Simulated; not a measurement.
# Zn2SnN: from a guess to a relaxed structure

Aim: relax a trial structure of Zn2SnN and see where it ends.

Computed with an electronic-structure code (DFT PBE, scalar-relativistic, plane waves, PAW, unless a step's input says otherwise).

### Step 1. The starting structure

It takes space group P4/mmm (No. 123, tetragonal). Conventional cell: a = 3.548 Å, b = 3.548 Å, c = 5.017 Å, α = 90.00°, β = 90.00°, γ = 90.00°. Zn (site symmetry 4/mmm) is surrounded by 4 N at 2.51 Å and 2 Sn at 2.51 Å. Around Zn (site symmetry 4/mmm) lie 4 Sn at 2.51 Å and 2 N at 2.51 Å. Around Sn (site symmetry 4/mmm) lie 6 Zn at 2.51 Å. N (site symmetry 4/mmm) is surrounded by 6 Zn at 2.51 Å.

Structure file:

```
CELL_PARAMETERS angstrom
3.54779 0.00000 0.00000
0.00000 3.54779 0.00000
0.00000 0.00000 5.01734
ATOMIC_POSITIONS crystal
Zn 0.00000 0.00000 0.00000
Zn 0.50000 0.50000 0.50000
Sn 0.00000 0.00000 0.50000
N 0.50000 0.50000 0.00000
```

The cell is invented: species swapped into a database cell of AgSbTe2 (P4/mmm, No. 123), with N on the Ag sites, Sn on the Sb sites and Zn on the Te sites. Its size is a rough estimate.

### Step 2. The guess as it stands, on a coarse mesh

Input file input.yaml:

```yaml
crystal:
  lattice:
    - [3.54778792, 0.0, 0.0]
    - [0.0, 3.54778792, 0.0]
    - [0.0, 0.0, 5.01733508]
  atoms:
    - { symbol: Zn, position: [0.0, 0.0, 0.0] }
    - { symbol: Zn, position: [0.5, 0.5, 0.5] }
    - { symbol: Sn, position: [0.0, 0.0, 0.5] }
    - { symbol: "N", position: [0.5, 0.5, 0.0] }
basis:
  ecutwfc: 420
kpoints:
  mp_grid: { grid: [6, 6, 4] }
hamiltonian:
  xc: pbe
scf:
  occupations: { method: gaussian, width: 0.1 }
  lower_state_search: "off"
output:
  forces: true
  stress: true
  eigenvalues: true
```

Started as:

```bash
$ dft run input.yaml --threads 1 --pin off --max-ram 2560MiB --backend cpu --events-out ev --progress --plain --runs-dir out
```

Further runs follow: rough relaxation on the coarse mesh; relaxation on the finer mesh.

**Question.** What will these runs give? Wanted: conventional cell; volume; energy over the elements; gap on the mesh.

As calculated:

| quantity | value |
| --- | --- |
| symmetry at the end (tolerance 0.05 Å) | space group P4/mmm (No. 123) |
| conventional cell | a = 3.686 Å, b = 3.686 Å, c = 5.125 Å, α = 90.00°, β = 90.00°, γ = 90.00° |
| volume | 17.41 Å³/atom |
| energy over the elements (uncorrected; H, N, O, F and Cl as molecules), grey Sn | +1.05 eV/atom |
| gap on the mesh | none (metal) |

**Reading.** The space group P4/mmm (No. 123) is kept, and the volume per atom grows by 10.2 % from the first guess. The formation energy is positive, so the separate elements lie lower. No finished test with a distortion of lower symmetry is shown, so the end may be a saddle point. The final runs have no spin polarisation, so no magnetic state was tried and one may lie lower.

Wall-clock times with 4 atoms in the input, where recorded: PBE single point, 3.1 s; PBE cell relaxation (2 runs), 21 to 88 s each. They ran on one thread of Arm Neoverse V2. This isn't a like-for-like benchmark. The hosts were shared, and the program was a development build.
